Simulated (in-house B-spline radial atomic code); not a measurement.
**Og: excited configurations**

Aim: the energies of several excited configurations of Og above a reference configuration, each from its own self-consistent run.

Program: in-house B-spline radial atomic code version 1. Level of theory: scalar-relativistic (spin-free one-electron X2C) Hartree-Fock, spin-polarised, average of configuration, Fermi nucleus, basis-set limit. These are calculated values, not measurements, unless marked.

## 1. What is computed

| Quantity | Value |
| --- | --- |
| element | oganesson (Z = 118) |
| charge | 0 |
| electrons | 118 |
| configuration | [Rn] 5f14 6d10 7s2 7p6 |
| Hamiltonian | scalar-relativistic (X2C) |
| nucleus | Fermi, rms radius 6.135 fm |

The outer shells:

[Rn] 5f14 6d10 7s2 7p6
```
[Rn] core
5f [↑↓][↑↓][↑↓][↑↓][↑↓][↑↓][↑↓]
6d [↑↓][↑↓][↑↓][↑↓][↑↓]
7s [↑↓]
7p [↑↓][↑↓][↑↓]
```

Where spins are not typed, each open shell is filled with up spins first.

The run's settings:

```ini
Z = 118
electrons = 118.0
configuration = [Rn] 5f14 6d10 7s2 7p6
hamiltonian = x2c
method = hf
spin_polarised = True
nucleus = fermi
rms_radius = 6.1351936736526005
mass_number = 295
atomic_mass = 295.216178
speed_of_light = 137.035999084
```

This reference run was done before. Its total energy is -54307.272877 hartree, and its levels are (the highest eight at most):

```csv
orbital,occupation,energy (eV),<r> (bohr)
6p down,3,-133.53,0.9957
6p up,3,-133.53,0.9957
6d down,5,-44.003,1.302
6d up,5,-44.003,1.302
7s down,1,-34.899,1.849
7s up,1,-34.899,1.849
7p down,3,-10.688,2.650
7p up,3,-10.688,2.650
```

## 2. Configuration [Xe] 4f14 5d9 5f14 6s2 6p6 6d10 7s2 7p6 8f1

The settings differ from step 1 so:

```diff
@@ -2,3 +2,3 @@
 electrons = 118.0
-configuration = [Rn] 5f14 6d10 7s2 7p6
+configuration = [Xe] 4f14 5d9 5f14 6s2 6p6 6d10 7s2 7p6 8f1
 hamiltonian = x2c
```

From the run's result record (rounded, not every field):

```text
{
  "status": "converged",
  "scf [iteration, energy, orbital gradient]": [
    [1, -54279.7172273, 3.98],
    [2, -54291.2413289, 0.368],
    [3, -54291.8023179, 0.153],
    [4, -54291.8742953, 0.0633],
    [5, -54291.8850202, 0.0116],
    [6, -54291.8858948, 0.000952],
    [7, -54291.8859135, 0.000159],
    [8, -54291.8859145, 8.49e-05],
    [9, -54291.8859147, 8.97e-06],
    [10, -54291.8859147, 7.38e-07]
  ],
  "energy [hartree]": {"total": -54291.8859147, "kinetic": 82730.3494427, "nuclear": -155201.076065, "coulomb": 18960.3062861, "exact_exchange": -781.465578515},
  "orbitals [hartree, bohr; first row names the columns]": [
    ["name", "occ", "eps", "<r>"],
    ["1s up", 1.0, -8178.5571, 0.0077178],
    ["1s down", 1.0, -8178.5564, 0.0077178],
    ["2s up", 1.0, -1719.553, 0.035709],
    ["2s down", 1.0, -1719.5242, 0.035709],
    ["2p up", 3.0, -1265.281, 0.03736],
    ["2p down", 3.0, -1265.2451, 0.037359],
    ["3s up", 1.0, -472.61488, 0.096585],
    ["3s down", 1.0, -472.59898, 0.096584],
    ["3p up", 3.0, -351.45011, 0.10698],
    ["3p down", 3.0, -351.43245, 0.10698],
    ["3d up", 5.0, -275.46293, 0.10138],
    ["3d down", 5.0, -275.42922, 0.10138],
    ["4s up", 1.0, -142.23144, 0.20784],
    ["4s down", 1.0, -142.18861, 0.20786],
    ["4p up", 3.0, -102.65888, 0.23502],
    ["4p down", 3.0, -102.62267, 0.23503],
    ["4d up", 5.0, -73.914025, 0.24613],
    ["4d down", 5.0, -73.860834, 0.2464],
    ["5s up", 1.0, -40.96934, 0.40943],
    ["5s down", 1.0, -40.816018, 0.40899],
    ["5p up", 3.0, -27.49026, 0.47311],
    ["5p down", 3.0, -27.268902, 0.47295],
    ["4f up", 7.0, -50.049885, 0.23271],
    ["4f down", 7.0, -50.020583, 0.23267],
    ["5d up", 5.0, -16.691056, 0.53331],
    ["5d down", 4.0, -16.577766, 0.53622],
    ["5f up", 7.0, -7.2226597, 0.60543],
    ["5f down", 7.0, -7.0879644, 0.60738],
    ["6s up", 1.0, -9.7250867, 0.8054],
    ["6s down", 1.0, -9.6721061, 0.80718],
    ["6p up", 3.0, -5.5286346, 0.98043],
    ["6p down", 3.0, -5.5028105, 0.98246],
    ["6d up", 5.0, -2.1247719, 1.2622],
    ["6d down", 5.0, -2.1098201, 1.2636],
    ["7s up", 1.0, -1.6923578, 1.7791],
    ["7s down", 1.0, -1.6867009, 1.7823],
    ["7p up", 3.0, -0.71116411, 2.4228],
    ["7p down", 3.0, -0.70900823, 2.4276],
    ["8f up", 1.0, -0.01392562, 47.805]
  ],
  "sum_r [bohr^k]": {"-1": 1451.832, "1": 112.7112, "2": 2677.164},
  "energy_minus_base [hartree]": 15.3869625
}
```

Wall time 1.6 s (1 thread, shared host).

energy_minus_base is the energy less that of the reference run.

## 3. Configuration [Rn] 5f14 6d10 7s1 7p6 8p1

The settings differ from step 2 so:

```diff
@@ -2,3 +2,3 @@
 electrons = 118.0
-configuration = [Xe] 4f14 5d9 5f14 6s2 6p6 6d10 7s2 7p6 8f1
+configuration = [Rn] 5f14 6d10 7s1 7p6 8p1
 hamiltonian = x2c
```

Result record:

```text
{
  "status": "converged",
  "scf [iteration, energy, orbital gradient]": [
    [1, -54294.515035, 3.99],
    [2, -54305.4940202, 0.379],
    [3, -54306.046677, 0.147],
    [4, -54306.1119271, 0.0605],
    [5, -54306.1212993, 0.0116],
    [6, -54306.1220647, 0.00127],
    [7, -54306.1220807, 0.00014],
    [8, -54306.1220813, 4.4e-05],
    [9, -54306.1220813, 1.11e-05],
    [10, -54306.1220813, 9.08e-07]
  ],
  "energy [hartree]": {"total": -54306.1220814, "kinetic": 82739.8602483, "nuclear": -155293.408619, "coulomb": 19031.51532, "exact_exchange": -784.089030526},
  "orbitals [hartree, bohr; first row names the columns]": [
    ["name", "occ", "eps", "<r>"],
    ["1s up", 1.0, -8177.7338, 0.0077178],
    ["1s down", 1.0, -8177.7236, 0.0077178],
    ["2s up", 1.0, -1718.6951, 0.035709],
    ["2s down", 1.0, -1718.6892, 0.035709],
    ["2p up", 3.0, -1264.4214, 0.03736],
    ["2p down", 3.0, -1264.4199, 0.03736],
    ["3s up", 1.0, -471.81289, 0.096589],
    ["3s down", 1.0, -471.80691, 0.09659],
    ["3p up", 3.0, -350.6531, 0.10699],
    ["3p down", 3.0, -350.65077, 0.10699],
    ["3d up", 5.0, -274.65559, 0.10138],
    ["3d down", 5.0, -274.65475, 0.10138],
    ["4s up", 1.0, -141.46674, 0.20788],
    ["4s down", 1.0, -141.45907, 0.20788],
    ["4p up", 3.0, -101.90633, 0.23507],
    ["4p down", 3.0, -101.9028, 0.23507],
    ["4d up", 5.0, -73.163308, 0.24621],
    ["4d down", 5.0, -73.161467, 0.2462],
    ["5s up", 1.0, -40.262379, 0.40993],
    ["5s down", 1.0, -40.249836, 0.41002],
    ["5p up", 3.0, -26.822725, 0.47432],
    ["5p down", 3.0, -26.816263, 0.47426],
    ["4f up", 7.0, -49.298983, 0.23282],
    ["4f down", 7.0, -49.297698, 0.23282],
    ["5d up", 5.0, -16.069523, 0.53601],
    ["5d down", 5.0, -16.064492, 0.53594],
    ["6s up", 1.0, -9.3051133, 0.81299],
    ["6s down", 1.0, -9.2744288, 0.81481],
    ["6p up", 3.0, -5.2072795, 0.99501],
    ["6p down", 3.0, -5.1860505, 0.99041],
    ["5f up", 7.0, -6.6594812, 0.61268],
    ["5f down", 7.0, -6.655374, 0.61263],
    ["6d up", 5.0, -1.9105858, 1.2965],
    ["6d down", 5.0, -1.8745141, 1.2862],
    ["7s up", 1.0, -1.5709697, 1.8096],
    ["7p up", 3.0, -0.6180254, 2.447],
    ["7p down", 3.0, -0.53360474, 2.5738],
    ["8p up", 1.0, -0.079150869, 8.9419]
  ],
  "sum_r [bohr^k]": {"-1": 1452.596, "1": 73.62164, "2": 176.1205},
  "energy_minus_base [hartree]": 1.15079587
}
```

Wall time 0.72 s (1 thread, shared host).

Radial density 4πr²n(r) and radial functions P(r) = rR(r):

```csv
r (bohr),4πr²n,7p down,8p up
0.00173,209.9,0.0102,0.0019
0.00290,234.3,0.0192,0.0036
0.00485,217.7,0.0351,0.0067
0.00813,170.0,0.0607,0.0115
0.0136,169.8,0.0905,0.0171
0.0228,245.2,0.0957,0.0181
0.0382,220.5,0.0199,0.0038
0.0640,220.6,-0.1127,-0.0213
0.107,217.2,-0.0460,-0.0087
0.180,195.9,0.1719,0.0325
0.301,103.6,-0.1266,-0.0241
0.504,84.17,-0.0728,-0.0132
0.845,35.31,0.3560,0.0661
1.42,12.84,-0.3282,-0.0661
2.37,4.252,-0.7212,-0.0935
3.97,0.6013,-0.3283,0.1330
6.66,0.1390,-0.0385,0.3638
11.2,0.07906,-0.0006,0.2812
18.7,0.003317,0.0000,0.0576
31.3,2.194e-06,0.0000,0.0015
```

Clear maxima of the radial density (full grid of the record): 0.0029, 0.029, 0.083, 0.18 bohr.

## 4. Run with [Xe] 4f14 5d10 5f14 6s2 6p5 6d10 7s2 7p6 7f1

The settings differ from step 3 so:

```diff
@@ -2,3 +2,3 @@
 electrons = 118.0
-configuration = [Rn] 5f14 6d10 7s1 7p6 8p1
+configuration = [Xe] 4f14 5d10 5f14 6s2 6p5 6d10 7s2 7p6 7f1
 hamiltonian = x2c
```

Result record:

```text
{
  "status": "converged",
  "scf [iteration, energy, orbital gradient]": [
    [1, -54290.565294, 4.0],
    [2, -54301.9430384, 0.371],
    [3, -54302.467839, 0.148],
    [4, -54302.5373751, 0.0609],
    [5, -54302.5477952, 0.0118],
    [6, -54302.5486487, 0.00113],
    [7, -54302.5486665, 0.000144],
    [8, -54302.5486673, 2.25e-05],
    [9, -54302.5486673, 1.22e-06],
    [10, -54302.5486673, 2.41e-07]
  ],
  "energy [hartree]": {"total": -54302.5486673, "kinetic": 82737.5864046, "nuclear": -155255.580177, "coulomb": 18998.4832517, "exact_exchange": -783.038147054},
  "orbitals [hartree, bohr; first row names the columns]": [
    ["name", "occ", "eps", "<r>"],
    ["1s up", 1.0, -8178.0762, 0.0077178],
    ["1s down", 1.0, -8178.0666, 0.0077178],
    ["2s up", 1.0, -1719.0241, 0.035709],
    ["2s down", 1.0, -1719.0176, 0.035709],
    ["2p up", 3.0, -1264.7519, 0.03736],
    ["2p down", 3.0, -1264.7404, 0.03736],
    ["3s up", 1.0, -472.12955, 0.096588],
    ["3s down", 1.0, -472.12038, 0.096589],
    ["3p up", 3.0, -350.96933, 0.10699],
    ["3p down", 3.0, -350.95836, 0.10699],
    ["3d up", 5.0, -274.97152, 0.10138],
    ["3d down", 5.0, -274.96636, 0.10138],
    ["4s up", 1.0, -141.78012, 0.20787],
    ["4s down", 1.0, -141.76309, 0.20788],
    ["4p up", 3.0, -102.21824, 0.23506],
    ["4p down", 3.0, -102.2014, 0.23508],
    ["4d up", 5.0, -73.474705, 0.2462],
    ["4d down", 5.0, -73.464905, 0.24619],
    ["5s up", 1.0, -40.571977, 0.40987],
    ["5s down", 1.0, -40.535936, 0.41003],
    ["5p up", 3.0, -27.12866, 0.47422],
    ["5p down", 3.0, -27.095789, 0.47476],
    ["4f up", 7.0, -49.609078, 0.23281],
    ["4f down", 7.0, -49.603557, 0.2328],
    ["5d up", 5.0, -16.372263, 0.53579],
    ["5d down", 5.0, -16.348588, 0.53515],
    ["5f up", 7.0, -6.9555093, 0.6117],
    ["5f down", 7.0, -6.9302062, 0.61033],
    ["6s up", 1.0, -9.5941383, 0.81076],
    ["6s down", 1.0, -9.3955145, 0.80779],
    ["6p up", 3.0, -5.4632232, 0.98748],
    ["6p down", 2.0, -5.3513178, 0.99597],
    ["6d up", 5.0, -2.1008662, 1.2712],
    ["6d down", 5.0, -2.0069572, 1.287],
    ["7s up", 1.0, -1.6796596, 1.7839],
    ["7s down", 1.0, -1.6537497, 1.7988],
    ["7p up", 3.0, -0.69911811, 2.427],
    ["7p down", 3.0, -0.69127303, 2.4395],
    ["7f up", 1.0, -0.020052435, 31.349]
  ],
  "sum_r [bohr^k]": {"-1": 1452.291, "1": 96.17846, "2": 1201.868},
  "energy_minus_base [hartree]": 4.7242099
}
```

Wall time 1.2 s (1 thread, shared host).

## 5. Run with [Rn] 5f14 6d10 7s1 7p6 8s1

The settings differ from step 4 so:

```diff
@@ -2,3 +2,3 @@
 electrons = 118.0
-configuration = [Xe] 4f14 5d10 5f14 6s2 6p5 6d10 7s2 7p6 7f1
+configuration = [Rn] 5f14 6d10 7s1 7p6 8s1
 hamiltonian = x2c
```

Result record:

```text
{
  "status": "converged",
  "scf [iteration, energy, orbital gradient]": [
    [1, -54294.5999537, 3.99],
    [2, -54305.5879266, 0.379],
    [3, -54306.1164074, 0.147],
    [4, -54306.1803382, 0.0605],
    [5, -54306.1898641, 0.0116],
    [6, -54306.1907306, 0.00124],
    [7, -54306.1907843, 0.000531],
    [8, -54306.1908026, 0.000215],
    [9, -54306.1908063, 7.81e-05],
    [10, -54306.190807, 1.65e-05],
    [11, -54306.190807, 3.45e-06],
    [12, -54306.190807, 4.7e-07]
  ],
  "energy [hartree]": {"total": -54306.190807, "kinetic": 82740.1487903, "nuclear": -155301.708833, "coulomb": 19039.5507343, "exact_exchange": -784.181498935},
  "orbitals [hartree, bohr; first row names the columns]": [
    ["name", "occ", "eps", "<r>"],
    ["1s up", 1.0, -8177.666, 0.0077178],
    ["1s down", 1.0, -8177.6551, 0.0077178],
    ["2s up", 1.0, -1718.6275, 0.035709],
    ["2s down", 1.0, -1718.6211, 0.035709],
    ["2p up", 3.0, -1264.3533, 0.03736],
    ["2p down", 3.0, -1264.352, 0.03736],
    ["3s up", 1.0, -471.74514, 0.096589],
    ["3s down", 1.0, -471.73881, 0.09659],
    ["3p up", 3.0, -350.58496, 0.10699],
    ["3p down", 3.0, -350.5827, 0.10699],
    ["3d up", 5.0, -274.58752, 0.10138],
    ["3d down", 5.0, -274.58667, 0.10138],
    ["4s up", 1.0, -141.39898, 0.20788],
    ["4s down", 1.0, -141.39095, 0.20788],
    ["4p up", 3.0, -101.83816, 0.23507],
    ["4p down", 3.0, -101.83469, 0.23507],
    ["4d up", 5.0, -73.095236, 0.24621],
    ["4d down", 5.0, -73.093355, 0.2462],
    ["5s up", 1.0, -40.194738, 0.40993],
    ["5s down", 1.0, -40.181709, 0.41002],
    ["5p up", 3.0, -26.754606, 0.47433],
    ["5p down", 3.0, -26.748148, 0.47426],
    ["4f up", 7.0, -49.230897, 0.23282],
    ["4f down", 7.0, -49.229589, 0.23282],
    ["5d up", 5.0, -16.00158, 0.53601],
    ["5d down", 5.0, -15.996407, 0.53594],
    ["6s up", 1.0, -9.237732, 0.81293],
    ["6s down", 1.0, -9.2063424, 0.81482],
    ["6p up", 3.0, -5.1395855, 0.99532],
    ["6p down", 3.0, -5.1179958, 0.99044],
    ["5f up", 7.0, -6.5914855, 0.61269],
    ["5f down", 7.0, -6.5873244, 0.61263],
    ["6d up", 5.0, -1.843303, 1.2959],
    ["6d down", 5.0, -1.8067223, 1.2863],
    ["7s up", 1.0, -1.503772, 1.8051],
    ["7p up", 3.0, -0.5528226, 2.5041],
    ["7p down", 3.0, -0.46557291, 2.5829],
    ["8s up", 1.0, -0.1510181, 5.3767]
  ],
  "sum_r [bohr^k]": {"-1": 1452.668, "1": 70.24937, "2": 120.8135},
  "energy_minus_base [hartree]": 1.08207017
}
```

Wall time 0.35 s (1 thread, shared host).

## 6. Run with [Rn] 5f13 6d10 7s2 7p6 8s1

The settings differ from step 5 so:

```diff
@@ -2,3 +2,3 @@
 electrons = 118.0
-configuration = [Rn] 5f14 6d10 7s1 7p6 8s1
+configuration = [Rn] 5f13 6d10 7s2 7p6 8s1
 hamiltonian = x2c
```

Result record:

```text
{
  "status": "converged",
  "scf [iteration, energy, orbital gradient]": [
    [1, -54289.2652049, 3.99],
    [2, -54300.7023474, 0.357],
    [3, -54301.2976691, 0.147],
    [4, -54301.3712352, 0.0611],
    [5, -54301.382079, 0.0126],
    [6, -54301.383095, 0.00117],
    [7, -54301.3831524, 0.000516],
    [8, -54301.3831674, 0.000227],
    [9, -54301.3831709, 8.45e-05],
    [10, -54301.3831717, 2e-05],
    [11, -54301.3831717, 4.06e-06],
    [12, -54301.3831717, 5.39e-07]
  ],
  "energy [hartree]": {"total": -54301.3831717, "kinetic": 82741.3271843, "nuclear": -155250.444206, "coulomb": 18990.3508406, "exact_exchange": -782.616990836},
  "orbitals [hartree, bohr; first row names the columns]": [
    ["name", "occ", "eps", "<r>"],
    ["1s up", 1.0, -8178.1348, 0.0077178],
    ["1s down", 1.0, -8178.134, 0.0077178],
    ["2s up", 1.0, -1719.1431, 0.03571],
    ["2s down", 1.0, -1719.1414, 0.03571],
    ["2p up", 3.0, -1264.8728, 0.037361],
    ["2p down", 3.0, -1264.871, 0.037361],
    ["3s up", 1.0, -472.31281, 0.09659],
    ["3s down", 1.0, -472.28922, 0.096588],
    ["3p up", 3.0, -351.15462, 0.10699],
    ["3p down", 3.0, -351.1249, 0.10699],
    ["3d up", 5.0, -275.15789, 0.10139],
    ["3d down", 5.0, -275.12345, 0.10138],
    ["4s up", 1.0, -141.94539, 0.20785],
    ["4s down", 1.0, -141.92948, 0.20786],
    ["4p up", 3.0, -102.37479, 0.23504],
    ["4p down", 3.0, -102.36214, 0.23502],
    ["4d up", 5.0, -73.630126, 0.24616],
    ["4d down", 5.0, -73.614157, 0.24612],
    ["5s up", 1.0, -40.71079, 0.40959],
    ["5s down", 1.0, -40.636895, 0.40936],
    ["5p up", 3.0, -27.244518, 0.47348],
    ["5p down", 3.0, -27.145536, 0.47326],
    ["4f up", 7.0, -49.776069, 0.23273],
    ["4f down", 7.0, -49.739758, 0.23301],
    ["5d up", 5.0, -16.458595, 0.534],
    ["5d down", 5.0, -16.32608, 0.53402],
    ["6s up", 1.0, -9.5387176, 0.8063],
    ["6s down", 1.0, -9.4908434, 0.80751],
    ["6p up", 3.0, -5.3519347, 0.98186],
    ["6p down", 3.0, -5.3238482, 0.98342],
    ["5f up", 7.0, -7.005241, 0.60687],
    ["5f down", 6.0, -6.9386735, 0.60724],
    ["6d up", 5.0, -1.9541979, 1.2635],
    ["6d down", 5.0, -1.93967, 1.2673],
    ["7s up", 1.0, -1.524945, 1.7763],
    ["7s down", 1.0, -1.5190402, 1.7831],
    ["7p up", 3.0, -0.54759856, 2.4856],
    ["7p down", 3.0, -0.54165594, 2.4359],
    ["8s up", 1.0, -0.15155291, 5.3579]
  ],
  "sum_r [bohr^k]": {"-1": 1452.249, "1": 70.44317, "2": 119.7124},
  "energy_minus_base [hartree]": 5.88970548
}
```

It took 0.38 s on 1 thread, shared host.

## 7. The excitation energies

| net move | configuration | 2|M_S|+1 | energy above the reference (eV) | largest <r> (bohr) |
| --- | --- | --- | --- | --- |
| 7s → 8s | [Rn] 5f14 6d10 7s1 7p6 8s1 | 3 | 29.445 | 5.38 |
| 7s → 8p | [Rn] 5f14 6d10 7s1 7p6 8p1 | 3 | 31.315 | 8.94 |
| 6p → 7f | [Xe] 4f14 5d10 5f14 6s2 6p5 6d10 7s2 7p6 7f1 | 3 | 128.55 | 31.3 |
| 5f → 8s | [Rn] 5f13 6d10 7s2 7p6 8s1 | 3 | 160.27 | 5.36 |
| 5d → 8f | [Xe] 4f14 5d9 5f14 6s2 6p6 6d10 7s2 7p6 8f1 | 3 | 418.70 | 47.8 |

Quantum defects of the promoted electron, δ = n − ζ/√(−2ε) with ζ = 1 and ε its orbital energy in hartree:

| promotion | δ |
| --- | --- |
| 7s → 8s | 6.180 |
| 7s → 8p | 5.487 |
| 5f → 8s | 6.184 |
| 5d → 8f | 2.008 |

**Reading.** The energies run from 29.445 eV (7s → 8s) to 418.70 eV (5d → 8f). 5 of them lie above the ionisation threshold that Koopmans' theorem gives (10.688 eV), where such states can decay by emitting an electron. The defect is largest for 8s (6.18) and least for 8f (2.01): low angular momentum penetrates the core, high angular momentum stays outside it. The reference has 2|M_S|+1 = 1; 5 of the configurations differ from it in spin. These are spherical averages at the typed spins, without correlation, not spectroscopic levels.
